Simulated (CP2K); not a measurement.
# GFN2-xTB run of C2H7FGeO (SMILES C[O][GeH2][CH2]F)

Aim: the energy change on altering one bond length of C2H7FGeO at GFN2-xTB, from 2 runs. 

Program for the calculation: CP2K 2026.2.

1 further run of the same task is left out (it didn't finish).

## 1. The molecule

The species is C2H7FGeO (12 atoms), meant as a singlet with charge 0. As SMILES, `C[O][GeH2][CH2]F`. Geometry: a GFN2-xTB relaxation, a rough one for these elements and not checked as a minimum. This is one conformer, not always the lowest.

Bond lengths: C1–O2 1.413 Å, O2–Ge3 1.748 Å, Ge3–C4 2.006 Å, C4–F5 1.376 Å, C1–H6 1.091 Å, C1–H7 1.092 Å, C1–H8 1.093 Å, Ge3–H9 1.519 Å, Ge3–H10 1.492 Å, C4–H11 1.091 Å, C4–H12 1.094 Å. Some angles: C1–O2–Ge3 127.4°, O2–Ge3–C4 111.0°, Ge3–C4–F5 108.8°, O2–C1–H6 106.9°, O2–C1–H7 111.5°, O2–C1–H8 111.6°, O2–Ge3–H9 110.3°, O2–Ge3–H10 98.9°, C4–Ge3–H9 108.7°, C4–Ge3–H10 114.6°.

## 2. Energy and forces at GFN2-xTB

Contents of calc.inp:

```
&GLOBAL
   PROJECT calc
   RUN_TYPE ENERGY_FORCE
   PRINT_LEVEL MEDIUM
&END GLOBAL

&FORCE_EVAL
   METHOD QUICKSTEP
   &DFT
      CHARGE 0
      MULTIPLICITY 1
      &QS
         METHOD XTB
         EPS_DEFAULT 1.0E-10
         &XTB
            GFN_TYPE TBLITE
            &TBLITE
               METHOD GFN2
            &END TBLITE
            CHECK_ATOMIC_CHARGES F
         &END XTB
      &END QS
      &POISSON
         PERIODIC NONE
         POISSON_SOLVER ANALYTIC
      &END POISSON
      &SCF
         SCF_GUESS ATOMIC
         EPS_SCF 1.0E-07
         MAX_SCF 150
         ADDED_MOS 4
         &DIAGONALIZATION
            ALGORITHM STANDARD
         &END DIAGONALIZATION
         &MIXING
            METHOD DIRECT_P_MIXING
            ALPHA 0.4
         &END MIXING
      &END SCF
      &PRINT
         &MOMENTS
            PERIODIC F
            REFERENCE COM
            MAX_MOMENT 1
         &END MOMENTS
         &MO ON
            ENERGIES T
            OCCUPATION_NUMBERS T
            NDIGITS 6
            &EACH
               QS_SCF 0
            &END EACH
            ADD_LAST NUMERIC
         &END MO
         &HIRSHFELD OFF
         &END HIRSHFELD
      &END PRINT
   &END DFT
   &SUBSYS
      &CELL
         ABC [angstrom] 16.3 15.6 16.3
         PERIODIC NONE
      &END CELL
      &COORD
         C     -1.546770     0.089010     1.180940
         O     -0.145800     0.138150     1.355960
         Ge     1.081870    -0.452740     0.261020
         C      0.802540     0.269560    -1.589700
         F      0.771560     1.643900    -1.528790
         H     -1.993660     0.548680     2.063090
         H     -1.859160     0.647810     0.295830
         H     -1.906560    -0.939290     1.096050
         H      1.048440    -1.970000     0.200900
         H      2.288980     0.078380     0.959320
         H      1.608480    -0.000890    -2.273300
         H     -0.149920    -0.052550    -2.021300
      &END COORD
      &TOPOLOGY
         &CENTER_COORDINATES
         &END CENTER_COORDINATES
      &END TOPOLOGY
   &END SUBSYS
   &PRINT
      &FORCES ON
      &END FORCES
   &END PRINT
&END FORCE_EVAL
```

Launch:

```console
$ OMP_NUM_THREADS=1 cp2k.psmp calc.inp > calc.out
```

What it wrote, shortened:

```text
CP2K| version string:                                       CP2K version 2026.2
[...]
 GLOBAL| Method name                                                        CP2K
[...]
 GLOBAL| Run type                                                   ENERGY_FORCE
[...]
                             - Atoms:                                         12
[...]
                             - Spherical basis functions:                     32
[...]
 Number of electrons:                                                         32
[...]
  *** SCF run converged in    17 steps ***
[...]
  Fermi energy:                                                -0.16220632123178
[...]
 TB_DIPOLE| Moment [Debye]         -0.23859155      -2.28731963      -0.49949940
 TB_DIPOLE| Derivative [a.u.]       0.00000000       0.00000000       0.00000000
[...]
 ENERGY| Total FORCE_EVAL ( QS ) energy [hartree]            -18.569324026090229
 FORCES| Atomic forces [hartree/bohr]
 FORCES|   Atom     x               y               z               |f|
 FORCES|      1  2.33303933E-05 -7.34887077E-05  6.36528442E-05   9.99829085E-05
 FORCES|      2  1.08261426E-04 -1.63288181E-05 -6.61758421E-05   1.27931265E-04
 FORCES|      3 -7.42247721E-05  9.71120159E-05  1.90646838E-04   2.26464738E-04
 FORCES|      4  1.93799905E-05  5.41058663E-05  1.76837899E-05   6.01310670E-05
 FORCES|      5 -1.31001745E-05  2.86529996E-05  7.37252017E-05   8.01748984E-05
 FORCES|      6 -2.32344604E-05  9.00940705E-05  1.54707580E-04   1.80530377E-04
 FORCES|      7 -4.44313329E-05  1.06086287E-04 -1.68110471E-04   2.03689897E-04
 FORCES|      8  1.52185396E-05 -1.31524068E-04 -2.63257206E-05   1.34993437E-04
 FORCES|      9 -2.59449077E-05 -8.20986396E-06 -3.75736090E-05   4.63930620E-05
 FORCES|     10  1.84102335E-05 -1.65488653E-05  2.24636880E-05   3.34278166E-05
 FORCES|     11  1.46997107E-04 -5.38595893E-05 -1.17109587E-04   1.95508722E-04
 FORCES|     12 -1.50662043E-04 -7.60913268E-05 -1.07584713E-04   2.00158466E-04
 FORCES| Sum     3.71881345E-17 -1.17053177E-16 -1.36419738E-16
[...]
```

Wall time 0.46 s (1 thread of Arm Neoverse N1, shared host); peak memory 0.14 GiB.

## 3. The distorted shape

Contents of gas.inp:

```
&GLOBAL
    PROJECT gas
    RUN_TYPE ENERGY_FORCE
    PRINT_LEVEL MEDIUM
&END GLOBAL

&FORCE_EVAL
    METHOD Quickstep
    &DFT
        ! Quickstep
        &QS
            METHOD XTB
            EPS_DEFAULT 1.0E-10
            &XTB
                GFN_TYPE TBLITE
                &TBLITE
                    METHOD GFN2
                &END TBLITE
                CHECK_ATOMIC_CHARGES F
            &END XTB
        &END QS
        ! no periodic images
        &POISSON
            PERIODIC NONE
            POISSON_SOLVER ANALYTIC
        &END POISSON
        ! self-consistent field
        &SCF
            SCF_GUESS ATOMIC
            EPS_SCF 1.0E-07
            MAX_SCF 150
            ADDED_MOS 4
            &DIAGONALIZATION
                ALGORITHM STANDARD
            &END DIAGONALIZATION
            &MIXING
                METHOD DIRECT_P_MIXING
                ALPHA 0.4
            &END MIXING
        &END SCF
        ! extra output
        &PRINT
            &MOMENTS
                PERIODIC F
                REFERENCE COM
                MAX_MOMENT 1
            &END MOMENTS
            &MO ON
                ENERGIES T
                OCCUPATION_NUMBERS T
                NDIGITS 6
                &EACH
                    QS_SCF 0
                &END EACH
                ADD_LAST NUMERIC
            &END MO
            &HIRSHFELD OFF
            &END HIRSHFELD
        &END PRINT
    &END DFT
    ! atoms, cell and kinds
    &SUBSYS
        &CELL
            ABC 16.3 15.6 16.3
            PERIODIC NONE
        &END CELL
        &COORD
            C     -1.359332    -0.246277     1.712017
            O      0.041638    -0.197137     1.887037
            Ge     1.269308    -0.788027     0.792097
            C      0.989978    -0.065727    -1.058623
            F      0.958998     1.308613    -0.997713
            H     -1.806222     0.213393     2.594167
            H     -1.859160     0.647810     0.295830
            H     -1.719122    -1.274577     1.627127
            H      1.235878    -2.305287     0.731977
            H      2.476418    -0.256907     1.490397
            H      1.795918    -0.336177    -1.742223
            H      0.037518    -0.387837    -1.490223
        &END COORD
        &TOPOLOGY
            &CENTER_COORDINATES
            &END CENTER_COORDINATES
        &END TOPOLOGY
    &END SUBSYS
    ! extra output
    &PRINT
        &FORCES ON
        &END FORCES
    &END PRINT
&END FORCE_EVAL
```

Launch:

```console
$ OMP_NUM_THREADS=1 cp2k.psmp -i gas.inp -o gas.out
```

What it wrote, shortened:

```text
CP2K| version string:                                       CP2K version 2026.2
[...]
 GLOBAL| Method name                                                        CP2K
[...]
 GLOBAL| Run type                                                   ENERGY_FORCE
[...]
                             - Atoms:                                         12
[...]
                             - Spherical basis functions:                     32
[...]
 Number of electrons:                                                         32
[...]
  *** SCF run converged in    17 steps ***
[...]
  Fermi energy:                                                -0.28493048089226
[...]
 TB_DIPOLE| Moment [Debye]          0.22259244      -2.70660270       0.00367643
 TB_DIPOLE| Derivative [a.u.]       0.00000000       0.00000000       0.00000000
[...]
 ENERGY| Total FORCE_EVAL ( QS ) energy [hartree]            -18.490714956548302
 FORCES| Atomic forces [hartree/bohr]
 FORCES|   Atom     x               y               z               |f|
 FORCES|      1  8.87161721E-03  2.17299420E-02 -3.05238989E-02   3.85046020E-02
 FORCES|      2 -2.71125133E-02  3.02095910E-03 -5.31478493E-03   2.77931918E-02
 FORCES|      3  1.05848622E-03 -2.42634863E-04 -5.12759310E-03   5.24132386E-03
 FORCES|      4 -1.21176924E-03  1.16910843E-03  1.05109303E-03   1.98494226E-03
 FORCES|      5  5.46448954E-04 -9.23142821E-04  1.22166715E-05   1.07282262E-03
 FORCES|      6 -1.43156570E-03  7.47168004E-03 -9.79600872E-03   1.24031113E-02
 FORCES|      7  1.94245512E-02 -3.82051843E-02  5.91595624E-02   7.30534265E-02
 FORCES|      8 -9.27437620E-04  6.32568938E-03 -1.13194852E-02   1.30002012E-02
 FORCES|      9 -2.90083033E-04 -9.56325235E-05  5.98648405E-04   6.72066707E-04
 FORCES|     10  4.09894276E-04  9.93995908E-05  5.54865054E-04   6.96971179E-04
 FORCES|     11  5.67223563E-04 -2.32857164E-04  1.55236006E-04   6.32505531E-04
 FORCES|     12  9.51474505E-05 -1.17326893E-04  5.50149281E-04   5.70511059E-04
 FORCES| Sum    -5.53485209E-17  2.71809485E-16  5.09575021E-17
[...]
```

Run time: 0.48 s. Hardware: 1 thread of Arm Neoverse N1, shared host; peak memory 0.14 GiB.

## 4. Outcome

Level: GFN2-xTB.

| quantity | value |
| --- | --- |
| first shape: total energy | -18.56932 Eh |
| first shape: dipole moment (from atomic charges alone) | 2.35 D |
| first shape: HOMO energy | -11.27 eV |
| first shape: LUMO energy | -3.54 eV |
| first shape: HOMO–LUMO gap | 7.74 eV |
| first shape: largest force on an atom | 0.012 eV/Å |
| distorted shape: total energy | -18.49071 Eh |
| distorted shape: dipole moment (from atomic charges alone) | 2.72 D |
| distorted shape: HOMO energy | -11.03 eV |
| distorted shape: LUMO energy | -6.88 eV |
| distorted shape: HOMO–LUMO gap | 4.15 eV |
| distorted shape: largest force on an atom | 3.757 eV/Å |
| energy change with the C1–H7 bond stretched from 1.092 to 1.748 Å | 2.139 eV |

One bond (distorted shape) is far stretched, which a spin-restricted single reference describes badly. With the C1–H7 bond stretched from 1.092 to 1.748 Å the energy rises by 2.14 eV (206 kJ/mol). A restricted reference can't describe the breaking bond well at this length. The dipole (first shape) comes from point charges on the atoms alone, without atomic dipoles, so it is partial. The dipole (distorted shape) comes from point charges on the atoms alone, without atomic dipoles, so it is partial.
